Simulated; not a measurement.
# BC5: one candidate of a structure search, part 4 of 4

The task: take a trial cell of BC5 to zero force and stress.

DFT PBE, scalar-relativistic, plane waves, PAW. Earlier steps stand in the parts before.

## (7) Full relaxation

The end of the coarse run is made exact in the group found at a tolerance of 0.06 Å and reduced to its primitive cell.

Contents of input.yaml:

```yaml
crystal:
  lattice:
    - [0.0, 2.939737162, 2.939737162]
    - [2.939737162, 0.0, 2.939737162]
    - [2.939737162, 2.939737162, 0.0]
  atoms:
    - { symbol: B, position: [0.0, 0.0, 0.0] }
    - { symbol: C, position: [0.4057232819, 0.7828301544, 0.4057232819] }
    - { symbol: C, position: [0.4057232819, 0.4057232819, 0.7828301544] }
    - { symbol: C, position: [0.4057232819, 0.4057232819, 0.4057232819] }
    - { symbol: C, position: [0.7828301544, 0.4057232819, 0.4057232819] }
    - { symbol: C, position: [0.75, 0.75, 0.75] }
basis:
  ecutwfc: 420
kpoints:
  mp_grid: { grid: [12, 12, 12] }
hamiltonian:
  xc: pbe
scf:
  occupations: { method: gaussian, width: 0.1 }
output:
  forces: true
  stress: true
  eigenvalues: true
relax:
  adjacent_minimum: "off"
  f_tol: 0.01
  max_steps: 80
  cell: { stress_tol: 0.05 }
```

Started as:

```console
$ dft run input.yaml --threads 1 --pin off --max-ram 2560MiB --backend cpu --events-out ev --progress --plain --runs-dir out
```

Standard output:

```text
Warning: RAYON_NUM_THREADS=1 ignored (pool sized by the plan → 1); use --threads N
Engine: dft, aarch64-unknown-linux-gnu
Pseudopotentials: kind: paw
Pseudopotential: B, paw, valence charge 3, recommended cutoff 420 eV (normal), B.paw
Pseudopotential: C, paw, valence charge 4, recommended cutoff 420 eV (normal), C.paw
Functional definition: PBE
  parameter kappa = 0.804
  parameter beta = 0.06672455060314922
  exchange = pbe_x(kappa = kappa, mu = beta*pi^2/3)
  correlation = pbe_c(beta = beta)
Crystal: 6 atoms, lattice volume = 50.811 Å³
Basis set: ecut = 420 eV, 965 PW (Γ), exchange–correlation on 60×60×60 points (8 copies of the dense FFT grid, shifted against one another)
Bands: 18, of which v1, the nominal top of the filled ones, is band 12 counted from 1 (11 counted from 0)
Symmetry: 24 space group operations
Space group: F-43m (ITA 216), of the structure as read, at distance tolerance 3.7e-5 Å
k-points: 72 of 1728 (time reversal used)
Non-local potential: B, projectors of the file, l = 0: 2, l = 1: 2, l = 2: 1
Non-local potential: C, projectors of the file, l = 0: 2, l = 1: 2, l = 2: 1
PAW form: soft (Blöchl's): semilocal exchange-correlation on the pseudo side does not see the compensation charge
PAW one-centre angular grid: B, 110 points (default); XC on 64 Gauss nodes
PAW one-centre angular grid: C, 110 points (default); XC on 64 Gauss nodes
Initial density: superposition of atomic densities (neutral atoms: chi_scale 0, normalization atom), corrected by the library's trained network
Initial wavefunctions: pseudopotential atomic-orbital guess
Functional: x = pbe(κ = 0.804, μ = 0.2195149727645171), c = pbe(β = 0.06672455060314922)
SCF iter   1: F=—  HF=-1387.306993 eV  |F-HF|=—  |Δ(HF+E_count)|=         —  Δρ=2.26e-2  dr2=4.73e-1  ethr=1.77e-3  ⟨swp⟩=5.7  Hψ=6261  notcnv=0
preconditioner: auto → Kerker (q_TF=auto, 2.391 Å⁻¹)  [metal: Δε(μ)=0.029 eV  Ē_g=9.385 eV  σ=0.100 eV  W_gap=0.16  n_scr=14 (ndim 8)  ℏωp=25.0 eV  f_vac=0.000  D(μ)=2.64/eV (n_scr^D=26)]
SCF iter   2: F=—  HF=-1387.268772 eV  |F-HF|=—  |Δ(HF+E_count)|=   3.82e-2  Δρ=1.27e-2  dr2=1.49e-1  ethr=1.77e-3  ⟨swp⟩=1.0  Hψ=1872  notcnv=0
SCF iter   3: F=—  HF=-1387.251158 eV  |F-HF|=—  |Δ(HF+E_count)|=   1.76e-2  Δρ=1.04e-3  dr2=3.68e-4  ethr=6.47e-4  ⟨swp⟩=2.0  Hψ=1449  notcnv=0
SCF iter   4: F=—  HF=-1387.251056 eV  |F-HF|=—  |Δ(HF+E_count)|=   1.02e-4  Δρ=3.09e-4  dr2=3.73e-5  ethr=1.60e-6  ⟨swp⟩=2.3  Hψ=1919  notcnv=0
SCF iter   5: F=—  HF=-1387.251066 eV  |F-HF|=—  |Δ(HF+E_count)|=   9.63e-6  Δρ=5.70e-5  dr2=1.75e-6  ethr=1.62e-7  ⟨swp⟩=2.5  Hψ=2165  notcnv=0  defer=44
SCF iter   6: F=—  HF=-1387.251066 eV  |F-HF|=—  |Δ(HF+E_count)|=   8.34e-8  Δρ=2.00e-5  dr2=2.94e-7  ethr=4.35e-10  ⟨swp⟩=7.9  Hψ=5954  notcnv=0
SCF iter   7: F=-1387.251066 eV  HF=-1387.251066 eV  |F-HF|=1.37e-9  |Δ(HF+E_count)|=   3.26e-8  Δρ=2.78e-6  dr2=4.59e-9  ethr=4.35e-10  ⟨swp⟩=4.0  Hψ=3469  notcnv=0
SCF 1 converged in 7 iterations: F = -1387.251066 eV  dr2 = 4.59e-9
relax step   1: F+E_penalty+E_count = -1387.25106550 eV  Δ(F+E_penalty+E_count) = +0.000e0 eV  max|allowed force component| = 6.885e-2 eV/Å  Δτ_max = 0.0000 Å  P = -0.046 GPa  Ω = 50.811 Å³  (7 SCF iters, dr2 threshold 1.00e-7 eV, accepted)
Crystal: 6 atoms, lattice volume = 50.551 Å³
Initial density: handed on by an earlier stage of this run
Initial wavefunctions: those handed on with the density
iter 1 solved again at ethr=4.75e-7 eV; its pass at ethr=3.10e-3 eV (dr2=1.09e-4 eV) is discarded
SCF iter   1: F=—  HF=-1387.252585 eV  |F-HF|=—  |Δ(HF+E_count)|=         —  Δρ=4.30e-4  dr2=1.23e-4  ethr=4.75e-7  ⟨swp⟩=2.7  Hψ=8036  notcnv=0
preconditioner: auto → Kerker (q_TF=auto, 2.393 Å⁻¹)  [metal: Δε(μ)=0.038 eV  Ē_g=9.318 eV  σ=0.100 eV  W_gap=0.20  n_scr=14 (ndim 8)  ℏωp=25.0 eV  f_vac=0.000  D(μ)=2.66/eV (n_scr^D=26)]
SCF iter   2: F=—  HF=-1387.252574 eV  |F-HF|=—  |Δ(HF+E_count)|=   1.12e-5  Δρ=2.54e-4  dr2=4.41e-5  ethr=4.75e-7  ⟨swp⟩=1.0  Hψ=1296  notcnv=0
iter 3 did not close the SCF: its close was put off for the readings that it lacked (scf_convergence_deferred on its scf_iter line)
SCF iter   3: F=-1387.252567 eV  HF=-1387.252567 eV  |F-HF|=1.85e-8  |Δ(HF+E_count)|=   7.22e-6  Δρ=1.72e-5  dr2=1.00e-7  ethr=1.92e-7  ⟨swp⟩=1.0  Hψ=1303  notcnv=0
iter 4 did not close the SCF: its close was put off for the readings that it lacked (scf_convergence_deferred on its scf_iter line)
SCF iter   4: F=-1387.252567 eV  HF=-1387.252567 eV  |F-HF|=4.67e-9  |Δ(HF+E_count)|=   2.21e-8  Δρ=5.55e-6  dr2=1.74e-8  ethr=4.36e-10  ⟨swp⟩=2.1  Hψ=2101  notcnv=0
iter 5 did not close the SCF: its close was put off for the readings that it lacked (scf_convergence_deferred on its scf_iter line)
SCF iter   5: F=-1387.252567 eV  HF=-1387.252567 eV  |F-HF|=1.59e-11  |Δ(HF+E_count)|=  4.66e-10  Δρ=1.54e-6  dr2=7.03e-10  ethr=7.56e-11  ⟨swp⟩=2.7  Hψ=2140  notcnv=0
SCF iter   6: F=-1387.252567 eV  HF=-1387.252567 eV  |F-HF|=6.14e-12  |Δ(HF+E_count)|=  1.61e-10  Δρ=2.41e-7  dr2=3.49e-11  ethr=3.06e-12  ⟨swp⟩=1.0  Hψ=3682  notcnv=0
SCF 2 converged in 6 iterations: F = -1387.252567 eV  dr2 = 3.49e-11
relax step   2: F+E_penalty+E_count = -1387.25256664 eV  Δ(F+E_penalty+E_count) = -1.501e-3 eV  max|allowed force component| = 4.946e-2 eV/Å  Δτ_max = 0.0023 Å  P = +0.250 GPa  Ω = 50.551 Å³  energy of the carried Pulay correction = +7.126e-4 eV  (6 SCF iters, dr2 threshold 2.96e-7 eV, accepted)
Crystal: 6 atoms, lattice volume = 50.483 Å³
iter 1 solved again at ethr=2.58e-6 eV; its pass at ethr=3.10e-3 eV (dr2=5.94e-4 eV) is discarded
SCF iter   1: F=—  HF=-1387.253205 eV  |F-HF|=—  |Δ(HF+E_count)|=         —  Δρ=8.35e-4  dr2=6.35e-4  ethr=2.58e-6  ⟨swp⟩=1.1  Hψ=6974  notcnv=0
preconditioner: auto → Kerker (q_TF=auto, 2.393 Å⁻¹)  [metal: Δε(μ)=0.008 eV  Ē_g=9.322 eV  σ=0.100 eV  W_gap=0.04  n_scr=14 (ndim 8)  ℏωp=25.1 eV  f_vac=0.000  D(μ)=2.67/eV (n_scr^D=26)]
SCF iter   2: F=—  HF=-1387.253132 eV  |F-HF|=—  |Δ(HF+E_count)|=   7.28e-5  Δρ=4.84e-4  dr2=2.19e-4  ethr=2.58e-6  ⟨swp⟩=1.0  Hψ=1296  notcnv=0
SCF iter   3: F=—  HF=-1387.253088 eV  |F-HF|=—  |Δ(HF+E_count)|=   4.45e-5  Δρ=4.70e-5  dr2=1.59e-6  ethr=9.54e-7  ⟨swp⟩=2.0  Hψ=1952  notcnv=0
SCF iter   4: F=—  HF=-1387.253089 eV  |F-HF|=—  |Δ(HF+E_count)|=   1.37e-6  Δρ=1.26e-5  dr2=4.99e-8  ethr=6.93e-9  ⟨swp⟩=2.8  Hψ=2133  notcnv=0
iter 5 did not close the SCF: its close was put off for the readings that it lacked (scf_convergence_deferred on its scf_iter line)
SCF iter   5: F=-1387.253089 eV  HF=-1387.253089 eV  |F-HF|=3.77e-9  |Δ(HF+E_count)|=   8.36e-9  Δρ=2.71e-6  dr2=5.88e-9  ethr=2.17e-10  ⟨swp⟩=2.1  Hψ=2143  notcnv=0
SCF iter   6: F=-1387.253089 eV  HF=-1387.253089 eV  |F-HF|=2.71e-11  |Δ(HF+E_count)|=   1.37e-9  Δρ=7.67e-7  dr2=3.05e-10  ethr=2.56e-11  ⟨swp⟩=1.8  Hψ=3802  notcnv=0
SCF 3 converged in 6 iterations: F = -1387.253089 eV  dr2 = 3.05e-10
relax step   3: F+E_penalty+E_count = -1387.25308932 eV  Δ(F+E_penalty+E_count) = -5.227e-4 eV  max|allowed force component| = 1.075e-2 eV/Å  Δτ_max = 0.0020 Å  P = +0.103 GPa  Ω = 50.483 Å³  energy of the carried Pulay correction = +9.004e-4 eV  (6 SCF iters, dr2 threshold 1.56e-7 eV, accepted)
Crystal: 6 atoms, lattice volume = 50.502 Å³
iter 1 solved again at ethr=2.31e-7 eV; its pass at ethr=3.10e-3 eV (dr2=5.31e-5 eV) is discarded
SCF iter   1: F=—  HF=-1387.253065 eV  |F-HF|=—  |Δ(HF+E_count)|=         —  Δρ=2.40e-4  dr2=5.55e-5  ethr=2.31e-7  ⟨swp⟩=1.0  Hψ=6997  notcnv=0
SCF iter   2: F=—  HF=-1387.253059 eV  |F-HF|=—  |Δ(HF+E_count)|=   6.29e-6  Δρ=1.38e-4  dr2=1.89e-5  ethr=2.31e-7  ⟨swp⟩=1.0  Hψ=1296  notcnv=0
SCF iter   3: F=—  HF=-1387.253055 eV  |F-HF|=—  |Δ(HF+E_count)|=   4.18e-6  Δρ=1.43e-5  dr2=1.56e-7  ethr=8.23e-8  ⟨swp⟩=2.0  Hψ=1958  notcnv=0
iter 4 did not close the SCF: its close was put off for the readings that it lacked (scf_convergence_deferred on its scf_iter line)
SCF iter   4: F=-1387.253055 eV  HF=-1387.253055 eV  |F-HF|=4.32e-10  |Δ(HF+E_count)|=  8.05e-10  Δρ=3.70e-6  dr2=4.40e-9  ethr=6.78e-10  ⟨swp⟩=2.7  Hψ=2108  notcnv=0
iter 5 did not close the SCF: its close was put off for the readings that it lacked (scf_convergence_deferred on its scf_iter line)
SCF iter   5: F=-1387.253055 eV  HF=-1387.253055 eV  |F-HF|=3.54e-10  |Δ(HF+E_count)|=  4.26e-10  Δρ=8.48e-7  dr2=5.45e-10  ethr=1.91e-11  ⟨swp⟩=2.7  Hψ=2148  notcnv=0
SCF iter   6: F=-1387.253055 eV  HF=-1387.253055 eV  |F-HF|=5.23e-12  |Δ(HF+E_count)|=  1.27e-10  Δρ=2.21e-7  dr2=2.92e-11  ethr=2.37e-12  ⟨swp⟩=1.0  Hψ=3706  notcnv=0
SCF 4 converged in 6 iterations: F = -1387.253055 eV  dr2 = 2.92e-11
relax step   4: F+E_penalty+E_count = -1387.25305466 eV  Δ(F+E_penalty+E_count) = +3.466e-5 eV  max|allowed force component| = 9.638e-5 eV/Å  Δτ_max = 0.0003 Å  P = -0.000 GPa  Ω = 50.502 Å³  energy of the carried Pulay correction = +8.477e-4 eV  (6 SCF iters, dr2 threshold 2.67e-8 eV, accepted)
Initial wavefunctions: pseudopotential atomic-orbital guess (no wavefunctions were taken with the density)
iter 1 solved again at ethr=7.68e-8 eV; its pass at ethr=3.10e-3 eV (dr2=1.77e-5 eV) is discarded
SCF iter   1: F=—  HF=-1387.252086 eV  |F-HF|=—  |Δ(HF+E_count)|=         —  Δρ=3.37e-5  dr2=9.57e-8  ethr=7.68e-8  ⟨swp⟩=3.2  Hψ=9725  notcnv=0
preconditioner: auto → Kerker (q_TF=auto, 2.393 Å⁻¹)  [metal: Δε(μ)=0.007 eV  Ē_g=9.324 eV  σ=0.100 eV  W_gap=0.04  n_scr=14 (ndim 8)  ℏωp=25.1 eV  f_vac=0.000  D(μ)=2.67/eV (n_scr^D=26)]
SCF iter   2: F=—  HF=-1387.252088 eV  |F-HF|=—  |Δ(HF+E_count)|=   1.81e-6  Δρ=1.81e-5  dr2=2.46e-8  ethr=4.16e-10  ⟨swp⟩=2.2  Hψ=2020  notcnv=0
SCF iter   3: F=—  HF=-1387.252088 eV  |F-HF|=—  |Δ(HF+E_count)|=   5.89e-8  Δρ=9.65e-7  dr2=1.14e-10  ethr=1.07e-10  ⟨swp⟩=2.1  Hψ=2067  notcnv=0
iter 4 did not close the SCF: its close was put off for the readings that it lacked (scf_convergence_deferred on its scf_iter line)
SCF iter   4: F=-1387.252088 eV  HF=-1387.252088 eV  |F-HF|=9.09e-13  |Δ(HF+E_count)|=  1.90e-10  Δρ=1.69e-7  dr2=7.63e-12  ethr=1.00e-12  ⟨swp⟩=2.4  Hψ=2068  notcnv=0
iter 5 did not close the SCF: its close was put off for the readings that it lacked (scf_convergence_deferred on its scf_iter line)
SCF iter   5: F=-1387.252088 eV  HF=-1387.252088 eV  |F-HF|=6.82e-13  |Δ(HF+E_count)|=  2.05e-12  Δρ=2.98e-8  dr2=5.70e-13  ethr=1.00e-12  ⟨swp⟩=1.0  Hψ=1296  notcnv=0
iter 6 did not close the SCF: its close was put off for the readings that it lacked (scf_convergence_deferred on its scf_iter line)
SCF iter   6: F=-1387.252088 eV  HF=-1387.252088 eV  |F-HF|=0.00e0  |Δ(HF+E_count)|=  2.27e-13  Δρ=9.19e-9  dr2=5.58e-14  ethr=1.00e-12  ⟨swp⟩=1.0  Hψ=1296  notcnv=0
iter 7 did not close the SCF: its close was put off for the readings that it lacked (scf_convergence_deferred on its scf_iter line)
SCF iter   7: F=-1387.252088 eV  HF=-1387.252088 eV  |F-HF|=4.55e-13  |Δ(HF+E_count)|=  4.55e-13  Δρ=2.39e-9  dr2=4.07e-15  ethr=1.00e-12  ⟨swp⟩=1.0  Hψ=1296  notcnv=0
SCF iter   8: F=-1387.252088 eV  HF=-1387.252088 eV  |F-HF|=0.00e0  |Δ(HF+E_count)|=  4.55e-13  Δρ=5.00e-10  dr2=9.92e-17  ethr=1.00e-12  ⟨swp⟩=1.1  Hψ=2894  notcnv=0
SCF 5 converged in 8 iterations: F = -1387.252088 eV  dr2 = 9.92e-17
relax step   5: F+E_penalty+E_count = -1387.25208789 eV  Δ(F+E_penalty+E_count) = +9.668e-4 eV  max|allowed force component| = 5.064e-5 eV/Å  Δτ_max = 0.0000 Å  P = -0.023 GPa  Ω = 50.502 Å³  stress off target by 2.28e-2 GPa  SCF on the basis re-selected at this cell (its energy is not comparable with the rows above)  (8 SCF iters)
basis re-selected at this cell: Δ(F+E_penalty+E_count) = +9.668e-4 eV, ΔP = -0.023 GPa vs the last step (what re-selecting the basis moved, of the pressure what is left beyond the Pulay correction that the steps carried, after the strain that the cell walked since its last selection, with what the two solves' SCF thresholds leave and, on support functions, any second-order correction that the steps lacked; it is no measure of the basis error at this ecutwfc). This SCF's stress stands 2.28e-2 GPa from its target on what of the cell is left free (relax.cell.stress_tol is 5.00e-2 GPa) and its largest allowed force component is 5.06e-5 eV/Å (relax.f_tol is 1.00e-2 eV/Å): within both
SCF converged after 8 iterations
Free energy (F): -1387.252088 eV
Harris-Foulkes:  -1387.252088 eV  (|F-HF|=0.00e0)
Internal energy: -1387.238744 eV  (E = F + TS)
E sigma→0 (E₀):  -1387.245416 eV
Entropy (-TS):   -0.013344 eV (-2.224 meV/atom)
Fermi energy:    7.693453 eV
--- Per-component energies (eV) ---
  E_band       = 20.040934
  E_kinetic    = 444.476350
  E_local      = -471.307582  (includes V_loc(G=0)·N_el)
  E_nonlocal   = 156.343728
  E_hartree    = 118.952963
  E_xc         = -260.757735
  E_vxc        = -320.515952  (∫ρ·V_xc dr)
  E_paw        = -567.409641  (= ΣΔE_a)
  E_vpaw       = -26.861554  (= ΣTr[D̂ρ^β])
  E_aug_tail   = 0.000019  (compensation charges beyond the density's cutoff)
  E_ewald      = -807.536845
  E_smearing   = -0.013344  (= −TS)
  E_closure    = 0.000000  (closes the sum)
  Σ components = -1387.252088   (vs F -1387.252088, Δ=0.00e0)
--- Forces (eV/Å), atoms counted from 1 ---
  atom   1  B      0.00000000     0.00000000     0.00000000
  atom   2  C     -0.00005064     0.00005064    -0.00005064
  atom   3  C     -0.00005064    -0.00005064     0.00005064
  atom   4  C      0.00005064     0.00005064     0.00005064
  atom   5  C      0.00005064    -0.00005064    -0.00005064
  atom   6  C      0.00000000     0.00000000     0.00000000
  max |Σ_I F_I| component: 2.57e-16 eV/Å
--- Stress (GPa, compression-positive) ---
       -0.022760      -0.000000       0.000000
       -0.000000      -0.022760       0.000000
       -0.000000       0.000000      -0.022760
  P = ⅓ Tr σ = -0.0228 GPa (-0.228 kbar)
--- Band table (eV; the first three rows and the last of 72) ---
  k-point 0: bands = ["-12.9041", "-3.4600", "-0.9990", "-0.9990", "-0.9990", "2.0969", "3.8979", "3.8979", "3.8979", "5.4895", "5.4895", "7.0871", "7.5379", "7.5379", "7.5379", "11.8724", "11.8724", "11.8724"]
  k-point 1: bands = ["-12.8817", "-3.6139", "-1.0258", "-1.0258", "-0.9045", "1.8600", "3.9723", "3.9723", "4.3182", "5.2778", "5.2778", "6.5796", "7.8554", "7.8554", "8.1349", "11.7172", "11.8476", "11.8476"]
  k-point 2: bands = ["-12.8193", "-3.9744", "-1.0945", "-1.0945", "-0.8066", "1.6717", "4.0361", "4.0361", "4.9634", "5.0649", "5.0649", "6.2423", "8.4890", "8.4890", "8.7701", "11.4298", "11.7753", "11.7753"]
  k-point 71: bands = ["-12.4217", "-4.6440", "-3.1536", "-2.7847", "1.5611", "2.1173", "2.3254", "3.3921", "6.2748", "7.4498", "7.5742", "7.8084", "8.7149", "9.2114", "9.7054", "10.5254", "12.0225", "12.3299"]
--- Relaxed structure (4 steps of the walk, 4 accepted, 1 SCFs on fresh bases) ---
  F+E_penalty+E_count = -1387.25208789 eV   max|allowed force component| = 5.064e-5 eV/Å   (the final SCF, on the basis selected at the relaxed cell)
  cell:  # Å, volume = 50.5020 Å³
    - [-1.9043952972947266e-33, 2.9337718066950247, 2.9337718066950247]
    - [2.9337718066950247, 4.044451551110875e-33, 2.9337718066950247]
    - [2.9337718066950247, 2.9337718066950247, 1.9744566627470415e-33]
  atoms:
    - { symbol: B, position: [3.073410174500277e-21, -1.690375595974899e-20, 7.683525436248871e-21] }
    - { symbol: C, position: [0.4052696194308989, 0.7841911417073033, 0.4052696194308989] }
    - { symbol: C, position: [0.4052696194308989, 0.4052696194308989, 0.7841911417073033] }
    - { symbol: C, position: [0.4052696194308989, 0.4052696194308989, 0.4052696194308989] }
    - { symbol: C, position: [0.7841911417073033, 0.4052696194308989, 0.4052696194308989] }
    - { symbol: C, position: [0.75, 0.75, 0.75] }
```

It took 28 s on 1 thread of Arm Neoverse V2, shared host; peak memory 0.36 GiB.

Relaxation path:

```csv
step,E - E(step 1) (eV/cell),largest force component (eV/Å),pressure (GPa),volume (Å³)
1,0.0000,0.0688,-0.05,50.81
2,-0.0015,0.0495,0.25,50.55
3,-0.0020,0.0108,0.10,50.48
4,-0.0020,0.0001,0.00,50.50
5,-0.0010,0.0001,-0.02,50.50
```

Step 1 is the start. Step 5 repeats the geometry before it on a plane-wave basis chosen anew for that cell, so its energy need not be comparable with the rows above.

Lengths and angles in the start's conventional setting:

|  | before | after | change |
| --- | --- | --- | --- |
| a (Å) | 5.879 | 5.868 | -0.2 % |
| b (Å) | 5.879 | 5.868 | -0.2 % |
| c (Å) | 5.879 | 5.868 | -0.2 % |
| volume (Å³/atom) | 8.47 | 8.42 | -0.6 % |
| shortest distance (Å) | 1.568 | 1.572 | +0.3 % |
| space group (0.01 Å) | F-43m | F-43m | same |

Forces and stress were held to the start's 24 operations: a distortion of lower symmetry was not tested.

## (8) Results

What follows sums up all 4 parts. Changes of volume or cell count from the first structure of part 1.

| quantity | value |
| --- | --- |
| symmetry at the end (tolerance 0.05 Å) | space group F-43m (No. 216) |
| conventional cell | a = 5.868 Å, b = 5.868 Å, c = 5.868 Å, α = 90.00°, β = 90.00°, γ = 90.00° |
| volume | 8.42 Å³/atom |
| energy over the elements | +3.90 eV/atom |
| gap on the mesh | none (metal) |

The space group F-43m (No. 216) is kept, and the volume per atom shrinks by 27.3 % from the first guess. With a positive formation energy it can't be a ground state. No finished test with a distortion of lower symmetry is shown, so the end may be a saddle point. Other magnetic orders were not searched.
